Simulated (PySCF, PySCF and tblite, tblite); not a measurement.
# C4H13FOSi2: conformers and averaged spectra, part 2 of 4

PySCF and tblite. Atoms count from 0. Earlier steps stand in the parts before.

## 4. Shieldings, conformer 1: WP04/pcSseg-1 in benzene

The job: settings as JSON, then the geometry in Å.

```
{"job": {"xc": "WP04", "basis": "pcSseg-1", "solvent": "benzene", "kind": "nmr", "pop": true}, "charge": 0, "multiplicity": 1}
C     -2.703654    -1.148821    -0.612605
O     -1.361341    -0.819073    -0.427344
Si    -0.653839    -0.203443     0.909683
C     -1.506160     1.412915     1.470825
Si     1.489966     0.076259     0.137296
C      1.771036     1.456724    -1.148716
C      2.411699    -1.498491    -0.408505
F      2.320043     0.588261     1.454412
H     -3.343059    -0.275979    -0.463484
H     -2.827998    -1.515080    -1.632261
H     -3.009964    -1.928085     0.088713
H     -0.843747    -1.143704     2.037927
H     -1.600433     2.113254     0.643325
H     -2.506251     1.234917     1.860799
H     -0.938476     1.909020     2.251779
H      1.244608     1.252019    -2.075812
H      2.826043     1.571305    -1.384511
H      1.416510     2.413173    -0.773874
H      3.446561    -1.286425    -0.665160
H      1.941359    -1.954982    -1.273577
H      2.418176    -2.236821     0.388564
```

The log of the run:

```text
coarse grid: 17824 points
cycle   1  E = -927.8488326358  dE =  4.942e-01  |g| = 1.464e+00  |ddm| = 4.049e+00
cycle   2  E = -927.1803160250  dE =  6.685e-01  |g| = 2.368e+00  |ddm| = 3.279e+00
cycle   3  E = -928.2229195533  dE = -1.043e+00  |g| = 3.056e-01  |ddm| = 2.579e+00
cycle   4  E = -928.2395750160  dE = -1.666e-02  |g| = 1.078e-01  |ddm| = 2.885e-01
cycle   5  E = -928.2420435131  dE = -2.468e-03  |g| = 2.431e-02  |ddm| = 9.135e-02
cycle   6  E = -928.2421304327  dE = -8.692e-05  |g| = 1.070e-02  |ddm| = 2.691e-02
cycle   7  E = -928.2421505579  dE = -2.013e-05  |g| = 1.837e-03  |ddm| = 8.524e-03
cycle   8  E = -928.2421511875  dE = -6.297e-07  |g| = 4.157e-04  |ddm| = 2.243e-03
final grid: 161336 points
cycle   9  E = -928.3265287456  dE = -6.383e-05  |g| = 1.138e-02  |ddm| = 3.191e-02
cycle  10  E = -928.3265040320  dE =  2.471e-05  |g| = 1.585e-02  |ddm| = 1.754e-02
cycle  11  E = -928.3265564684  dE = -5.244e-05  |g| = 2.063e-03  |ddm| = 1.092e-02
cycle  12  E = -928.3265572566  dE = -7.883e-07  |g| = 3.406e-04  |ddm| = 1.951e-03
cycle  13  E = -928.3265572782  dE = -2.159e-08  |g| = 1.183e-04  |ddm| = 3.813e-04
cycle  14  E = -928.3265572811  dE = -2.872e-09  |g| = 3.202e-05  |ddm| = 1.284e-04
cycle  15  E = -928.3265572812  dE = -1.385e-10  |g| = 1.071e-05  |ddm| = 2.622e-05
converged SCF energy = -928.3265572812

GIAO shielding tensors (ppm)
atom      isotropic    diamagn.    paramagn.     s11        s22        s33       span
  0 C      119.561     241.674    -122.112     92.028     95.298    171.359     79.331
  1 O      324.420     408.943     -84.522    283.466    330.811    358.983     75.517
  2 Si     351.891     886.637    -534.746    300.276    348.943    406.452    106.176
  3 C      176.960     257.142     -80.182    168.314    179.415    183.149     14.835
  4 Si     302.915     883.273    -580.357    273.272    299.599    335.875     62.604
  5 C      173.103     257.668     -84.565    163.912    173.593    181.804     17.892
  6 C      172.722     256.125     -83.403    164.089    172.076    182.002     17.913
  7 F      388.825     474.223     -85.398    373.588    377.019    415.869     42.281
  8 H       28.522      29.787      -1.266     24.004     26.997     34.564     10.560
  9 H       28.347      29.005      -0.658     24.092     26.086     34.863     10.771
 10 H       28.578      28.447       0.131     24.840     25.933     34.959     10.118
 11 H       27.463      32.871      -5.407     25.075     25.705     31.611      6.536
 12 H       31.751      34.918      -3.168     28.187     29.919     37.147      8.960
 13 H       31.238      30.719       0.520     27.138     29.088     37.489     10.351
 14 H       31.918      32.253      -0.334     27.861     29.867     38.027     10.165
 15 H       31.914      34.947      -3.033     28.465     29.638     37.640      9.175
 16 H       31.404      29.683       1.720     27.393     29.183     37.634     10.242
 17 H       31.502      33.807      -2.306     27.341     29.866     37.298      9.957
 18 H       31.426      29.071       2.354     27.413     29.290     37.574     10.161
 19 H       31.872      33.931      -2.058     28.239     29.786     37.591      9.352
 20 H       31.503      31.845      -0.342     27.633     29.238     37.639     10.006
```

Run time: 47 s. Hardware: 1 thread of Arm Neoverse V1, shared host; peak memory 1.3 GiB.

In short: HOMO -8.86 eV, LUMO -1.69 eV; dipole 2.79 D.

## 5. Single-point energy, conformer 1: PBE0/def2-SVP in benzene

Changed since step 4:

```diff
@@ -1,2 +1,2 @@
-{"job": {"xc": "WP04", "basis": "pcSseg-1", "solvent": "benzene", "kind": "nmr", "pop": true}, "charge": 0, "multiplicity": 1}
+{"job": {"xc": "PBE0", "basis": "def2-SVP", "solvent": "benzene", "kind": "sp"}, "charge": 0, "multiplicity": 1}
 C     -2.703654    -1.148821    -0.612605
```

The log of the run:

```text
coarse grid: 17824 points
cycle   1  E = -913.0866632312  dE =  4.628e-01  |g| = 8.942e-01  |ddm| = 4.344e+00
cycle   2  E = -912.9372136660  dE =  1.494e-01  |g| = 1.273e+00  |ddm| = 2.148e+00
cycle   3  E = -913.2445234589  dE = -3.073e-01  |g| = 1.215e-01  |ddm| = 1.377e+00
cycle   4  E = -913.2474415451  dE = -2.918e-03  |g| = 3.798e-02  |ddm| = 1.360e-01
cycle   5  E = -913.2477773024  dE = -3.358e-04  |g| = 8.172e-03  |ddm| = 4.077e-02
cycle   6  E = -913.2477888562  dE = -1.155e-05  |g| = 3.428e-03  |ddm| = 1.060e-02
cycle   7  E = -913.2477910926  dE = -2.236e-06  |g| = 3.974e-04  |ddm| = 3.276e-03
final grid: 161336 points
cycle   8  E = -913.3698281733  dE = -2.693e-05  |g| = 1.063e-02  |ddm| = 2.616e-02
cycle   9  E = -913.3698115772  dE =  1.660e-05  |g| = 1.396e-02  |ddm| = 1.955e-02
cycle  10  E = -913.3698537611  dE = -4.218e-05  |g| = 1.417e-03  |ddm| = 1.185e-02
cycle  11  E = -913.3698541838  dE = -4.227e-07  |g| = 1.145e-04  |ddm| = 1.456e-03
cycle  12  E = -913.3698541866  dE = -2.780e-09  |g| = 5.813e-05  |ddm| = 1.944e-04
cycle  13  E = -913.3698541874  dE = -7.467e-10  |g| = 1.621e-05  |ddm| = 7.140e-05
converged SCF energy = -913.3698541874
```

Wall time 15 s (1 thread of Arm Neoverse V1, shared host); peak memory 0.99 GiB.

Key values: HOMO -7.50 eV, LUMO 0.19 eV; dipole 2.56 D.

## 6. Shieldings, conformer 2: WP04/pcSseg-1 in benzene

The job: settings as JSON, then the geometry in Å.

```
{"job": {"xc": "WP04", "basis": "pcSseg-1", "solvent": "benzene", "kind": "nmr", "pop": false}, "charge": 0, "multiplicity": 1}
C     -2.200113    -2.004773     0.340183
O     -2.025884    -0.813991    -0.366623
Si    -1.183873     0.510086     0.069524
C     -1.328274     1.591235    -1.478037
Si     1.007725    -0.034035     0.582423
C      2.045245     1.378441     1.321210
C      2.003796    -0.894748    -0.798469
F      0.967875    -1.163241     1.774970
H     -1.249078    -2.376671     0.727400
H     -2.881324    -1.854010     1.180661
H     -2.627990    -2.742927    -0.339310
H     -1.873858     1.174702     1.197451
H     -0.853238     1.133726    -2.340141
H     -2.365431     1.775312    -1.736284
H     -0.854745     2.552508    -1.309795
H      1.561864     1.807530     2.193863
H      2.196857     2.178891     0.604243
H      3.023964     1.023769     1.631650
H      2.194176    -0.221972    -1.629142
H      1.468310    -1.754647    -1.192262
H      2.965076    -1.248243    -0.433987
```

The log of the run:

```text
coarse grid: 17824 points
cycle   1  E = -927.8425563638  dE =  5.069e-01  |g| = 1.473e+00  |ddm| = 4.043e+00
cycle   2  E = -927.0482895958  dE =  7.943e-01  |g| = 2.489e+00  |ddm| = 3.724e+00
cycle   3  E = -928.2171566280  dE = -1.169e+00  |g| = 3.479e-01  |ddm| = 3.056e+00
cycle   4  E = -928.2396340957  dE = -2.248e-02  |g| = 1.182e-01  |ddm| = 3.569e-01
cycle   5  E = -928.2426251495  dE = -2.991e-03  |g| = 2.404e-02  |ddm| = 1.040e-01
cycle   6  E = -928.2427196640  dE = -9.451e-05  |g| = 1.016e-02  |ddm| = 3.041e-02
cycle   7  E = -928.2427376118  dE = -1.795e-05  |g| = 2.411e-03  |ddm| = 9.012e-03
cycle   8  E = -928.2427386619  dE = -1.050e-06  |g| = 4.109e-04  |ddm| = 2.685e-03
final grid: 161336 points
cycle   9  E = -928.3269429024  dE = -6.158e-05  |g| = 1.155e-02  |ddm| = 3.123e-02
cycle  10  E = -928.3269157466  dE =  2.716e-05  |g| = 1.635e-02  |ddm| = 1.866e-02
cycle  11  E = -928.3269716921  dE = -5.595e-05  |g| = 2.121e-03  |ddm| = 1.208e-02
cycle  12  E = -928.3269724954  dE = -8.033e-07  |g| = 3.433e-04  |ddm| = 2.131e-03
cycle  13  E = -928.3269725168  dE = -2.144e-08  |g| = 1.206e-04  |ddm| = 3.960e-04
cycle  14  E = -928.3269725198  dE = -2.946e-09  |g| = 3.854e-05  |ddm| = 1.357e-04
cycle  15  E = -928.3269725200  dE = -2.235e-10  |g| = 1.079e-05  |ddm| = 3.133e-05
converged SCF energy = -928.3269725200

GIAO shielding tensors (ppm)
atom      isotropic    diamagn.    paramagn.     s11        s22        s33       span
  0 C      119.107     244.765    -125.658     92.578     94.112    170.630     78.052
  1 O      325.692     401.765     -76.073    296.714    336.291    344.072     47.358
  2 Si     353.205     885.716    -532.511    303.849    346.281    409.485    105.636
  3 C      176.614     256.341     -79.728    166.120    179.608    184.113     17.994
  4 Si     297.250     884.115    -586.864    267.261    278.138    346.351     79.090
  5 C      173.361     256.143     -82.781    162.113    176.214    181.757     19.644
  6 C      172.980     258.107     -85.127    161.833    176.104    181.003     19.171
  7 F      385.907     476.761     -90.855    376.331    380.071    401.318     24.987
  8 H       28.236      32.582      -4.347     23.363     28.490     32.853      9.489
  9 H       28.326      28.738      -0.412     24.744     25.599     34.636      9.892
 10 H       28.212      28.396      -0.184     24.224     25.734     34.677     10.453
 11 H       27.484      32.765      -5.281     24.695     25.939     31.818      7.123
 12 H       31.753      34.600      -2.847     28.008     30.343     36.910      8.903
 13 H       31.429      29.924       1.506     27.327     28.823     38.138     10.812
 14 H       32.436      32.857      -0.421     28.258     30.238     38.814     10.556
 15 H       31.568      31.972      -0.404     27.702     29.369     37.633      9.931
 16 H       32.241      32.856      -0.614     28.701     29.890     38.134      9.433
 17 H       31.434      29.617       1.817     27.518     29.241     37.544     10.027
 18 H       32.063      34.011      -1.948     28.639     29.554     37.996      9.357
 19 H       31.298      34.728      -3.430     27.241     29.770     36.883      9.643
 20 H       31.340      30.526       0.814     27.491     28.992     37.536     10.044
```

Run time: 43 s. Hardware: 1 thread of Arm Neoverse V1, shared host; peak memory 1.4 GiB.

This run: HOMO -8.58 eV, LUMO -1.80 eV; dipole 1.40 D.

## 7. Single-point energy, conformer 2: PBE0/def2-SVP in benzene

Changed since step 6:

```diff
@@ -1,2 +1,2 @@
-{"job": {"xc": "WP04", "basis": "pcSseg-1", "solvent": "benzene", "kind": "nmr", "pop": false}, "charge": 0, "multiplicity": 1}
+{"job": {"xc": "PBE0", "basis": "def2-SVP", "solvent": "benzene", "kind": "sp"}, "charge": 0, "multiplicity": 1}
 C     -2.200113    -2.004773     0.340183
```

The log of the run:

```text
coarse grid: 17824 points
cycle   1  E = -913.0824722779  dE =  4.754e-01  |g| = 9.041e-01  |ddm| = 4.349e+00
cycle   2  E = -912.8971045825  dE =  1.854e-01  |g| = 1.344e+00  |ddm| = 2.327e+00
cycle   3  E = -913.2444659771  dE = -3.474e-01  |g| = 1.372e-01  |ddm| = 1.549e+00
cycle   4  E = -913.2482838078  dE = -3.818e-03  |g| = 4.049e-02  |ddm| = 1.590e-01
cycle   5  E = -913.2486770759  dE = -3.933e-04  |g| = 6.958e-03  |ddm| = 4.425e-02
cycle   6  E = -913.2486866603  dE = -9.584e-06  |g| = 3.023e-03  |ddm| = 1.022e-02
final grid: 161336 points
cycle   7  E = -913.3709841456  dE = -2.393e-05  |g| = 1.186e-02  |ddm| = 2.654e-02
cycle   8  E = -913.3709586311  dE =  2.551e-05  |g| = 1.659e-02  |ddm| = 2.343e-02
cycle   9  E = -913.3710130261  dE = -5.440e-05  |g| = 1.478e-03  |ddm| = 1.483e-02
cycle  10  E = -913.3710135110  dE = -4.849e-07  |g| = 1.025e-04  |ddm| = 1.593e-03
cycle  11  E = -913.3710135132  dE = -2.264e-09  |g| = 5.863e-05  |ddm| = 1.871e-04
cycle  12  E = -913.3710135140  dE = -8.295e-10  |g| = 1.432e-05  |ddm| = 7.180e-05
converged SCF energy = -913.3710135140
```

It took 14 s on 1 thread of Arm Neoverse V1, shared host; peak memory 0.99 GiB.

Key values: HOMO -7.21 eV, LUMO 0.04 eV; dipole 1.39 D.

## 8. Shieldings, conformer 3: WP04/pcSseg-1 in benzene

The job: settings as JSON, then the geometry in Å.

```
{"job": {"xc": "WP04", "basis": "pcSseg-1", "solvent": "benzene", "kind": "nmr", "pop": false}, "charge": 0, "multiplicity": 1}
C     -2.199313    -1.316304     0.155220
O     -1.992541    -0.065483     0.731584
Si    -0.919830     1.101071     0.333675
C     -1.274413     1.817200    -1.402846
Si     1.255696     0.310747     0.425231
C      1.918775    -0.535623    -1.154588
C      1.679168    -0.781427     1.929055
F      2.216405     1.622324     0.599806
H     -1.273956    -1.899660     0.136842
H     -2.942464    -1.846909     0.751986
H     -2.571285    -1.216839    -0.867753
H     -1.335564     2.049777     1.367789
H     -2.312567     2.127069    -1.494799
H     -0.655108     2.685333    -1.606279
H     -1.081650     1.091017    -2.190534
H      1.379828    -1.449597    -1.387958
H      2.969881    -0.791884    -1.050422
H      1.831165     0.124304    -2.013457
H      2.734913    -1.039907     1.951266
H      1.112670    -1.708026     1.930971
H      1.451267    -0.260238     2.854742
```

The log of the run:

```text
coarse grid: 17824 points
cycle   1  E = -927.8407232494  dE =  4.952e-01  |g| = 1.470e+00  |ddm| = 4.072e+00
cycle   2  E = -927.1183061143  dE =  7.224e-01  |g| = 2.420e+00  |ddm| = 3.246e+00
cycle   3  E = -928.2170192343  dE = -1.099e+00  |g| = 3.276e-01  |ddm| = 2.544e+00
cycle   4  E = -928.2365370696  dE = -1.952e-02  |g| = 1.134e-01  |ddm| = 3.064e-01
cycle   5  E = -928.2392097654  dE = -2.673e-03  |g| = 2.688e-02  |ddm| = 9.633e-02
cycle   6  E = -928.2393201148  dE = -1.103e-04  |g| = 1.110e-02  |ddm| = 2.984e-02
cycle   7  E = -928.2393416973  dE = -2.158e-05  |g| = 2.064e-03  |ddm| = 8.953e-03
cycle   8  E = -928.2393425126  dE = -8.153e-07  |g| = 4.231e-04  |ddm| = 2.547e-03
final grid: 161336 points
cycle   9  E = -928.3229460986  dE = -6.795e-05  |g| = 1.128e-02  |ddm| = 3.256e-02
cycle  10  E = -928.3229211508  dE =  2.495e-05  |g| = 1.576e-02  |ddm| = 1.751e-02
cycle  11  E = -928.3229735953  dE = -5.244e-05  |g| = 2.074e-03  |ddm| = 1.090e-02
cycle  12  E = -928.3229743692  dE = -7.739e-07  |g| = 3.516e-04  |ddm| = 1.870e-03
cycle  13  E = -928.3229743927  dE = -2.353e-08  |g| = 1.153e-04  |ddm| = 3.948e-04
cycle  14  E = -928.3229743953  dE = -2.583e-09  |g| = 3.889e-05  |ddm| = 1.302e-04
cycle  15  E = -928.3229743955  dE = -2.199e-10  |g| = 1.082e-05  |ddm| = 3.163e-05
converged SCF energy = -928.3229743955

GIAO shielding tensors (ppm)
atom      isotropic    diamagn.    paramagn.     s11        s22        s33       span
  0 C      120.124     247.569    -127.446     93.529     97.333    169.509     75.981
  1 O      320.697     400.402     -79.705    271.988    340.469    349.635     77.648
  2 Si     350.218     884.923    -534.704    300.171    349.393    401.091    100.920
  3 C      176.091     256.839     -80.748    166.470    179.224    182.580     16.110
  4 Si     301.337     883.311    -581.974    276.873    286.971    340.166     63.293
  5 C      170.982     258.269     -87.287    158.117    174.520    180.308     22.191
  6 C      171.766     256.589     -84.823    160.832    173.385    181.080     20.248
  7 F      391.630     473.201     -81.570    375.933    385.094    413.863     37.930
  8 H       28.878      34.863      -5.985     24.630     28.372     33.633      9.003
  9 H       28.295      28.689      -0.394     24.402     25.839     34.644     10.242
 10 H       28.526      31.635      -3.110     24.729     26.624     34.223      9.494
 11 H       27.644      31.912      -4.268     24.496     26.100     32.337      7.841
 12 H       31.472      29.673       1.798     27.441     28.656     38.318     10.876
 13 H       31.968      31.706       0.263     27.917     29.873     38.115     10.198
 14 H       31.512      35.578      -4.067     28.011     30.411     36.113      8.101
 15 H       32.042      35.561      -3.519     28.964     29.661     37.501      8.537
 16 H       31.279      30.387       0.892     27.363     29.037     37.436     10.074
 17 H       31.395      33.850      -2.455     27.379     29.813     36.994      9.615
 18 H       31.332      29.692       1.640     27.389     29.147     37.461     10.072
 19 H       31.908      34.354      -2.447     28.323     29.975     37.426      9.103
 20 H       31.371      31.561      -0.190     27.611     29.010     37.491      9.879
```

It took 51 s on 1 thread of Arm Neoverse V1, shared host; peak memory 1.3 GiB.

Key values: HOMO -8.56 eV, LUMO -1.98 eV; dipole 3.08 D.

## 9. Single-point energy, conformer 3: PBE0/def2-SVP in benzene

Changed since step 8:

```diff
@@ -1,2 +1,2 @@
-{"job": {"xc": "WP04", "basis": "pcSseg-1", "solvent": "benzene", "kind": "nmr", "pop": false}, "charge": 0, "multiplicity": 1}
+{"job": {"xc": "PBE0", "basis": "def2-SVP", "solvent": "benzene", "kind": "sp"}, "charge": 0, "multiplicity": 1}
 C     -2.199313    -1.316304     0.155220
```

The log of the run:

```text
coarse grid: 17824 points
cycle   1  E = -913.0800285229  dE =  4.623e-01  |g| = 9.032e-01  |ddm| = 4.348e+00
cycle   2  E = -912.9138735806  dE =  1.662e-01  |g| = 1.309e+00  |ddm| = 2.141e+00
cycle   3  E = -913.2418012226  dE = -3.279e-01  |g| = 1.291e-01  |ddm| = 1.368e+00
cycle   4  E = -913.2451338590  dE = -3.333e-03  |g| = 3.916e-02  |ddm| = 1.400e-01
cycle   5  E = -913.2454905769  dE = -3.567e-04  |g| = 8.499e-03  |ddm| = 4.176e-02
cycle   6  E = -913.2455036110  dE = -1.303e-05  |g| = 3.448e-03  |ddm| = 1.113e-02
cycle   7  E = -913.2455058567  dE = -2.246e-06  |g| = 4.549e-04  |ddm| = 3.363e-03
final grid: 161336 points
cycle   8  E = -913.3669470485  dE = -2.942e-05  |g| = 1.044e-02  |ddm| = 2.757e-02
cycle   9  E = -913.3669311656  dE =  1.588e-05  |g| = 1.367e-02  |ddm| = 1.904e-02
cycle  10  E = -913.3669718960  dE = -4.073e-05  |g| = 1.414e-03  |ddm| = 1.141e-02
cycle  11  E = -913.3669723112  dE = -4.152e-07  |g| = 1.135e-04  |ddm| = 1.400e-03
cycle  12  E = -913.3669723141  dE = -2.915e-09  |g| = 5.654e-05  |ddm| = 2.036e-04
cycle  13  E = -913.3669723149  dE = -7.112e-10  |g| = 1.783e-05  |ddm| = 7.252e-05
converged SCF energy = -913.3669723149
```

It took 16 s on 1 thread of Arm Neoverse V1, shared host; peak memory 0.99 GiB.

This run: HOMO -7.19 eV, LUMO -0.16 eV; dipole 2.91 D.

(Continued in part 3 of 4.)
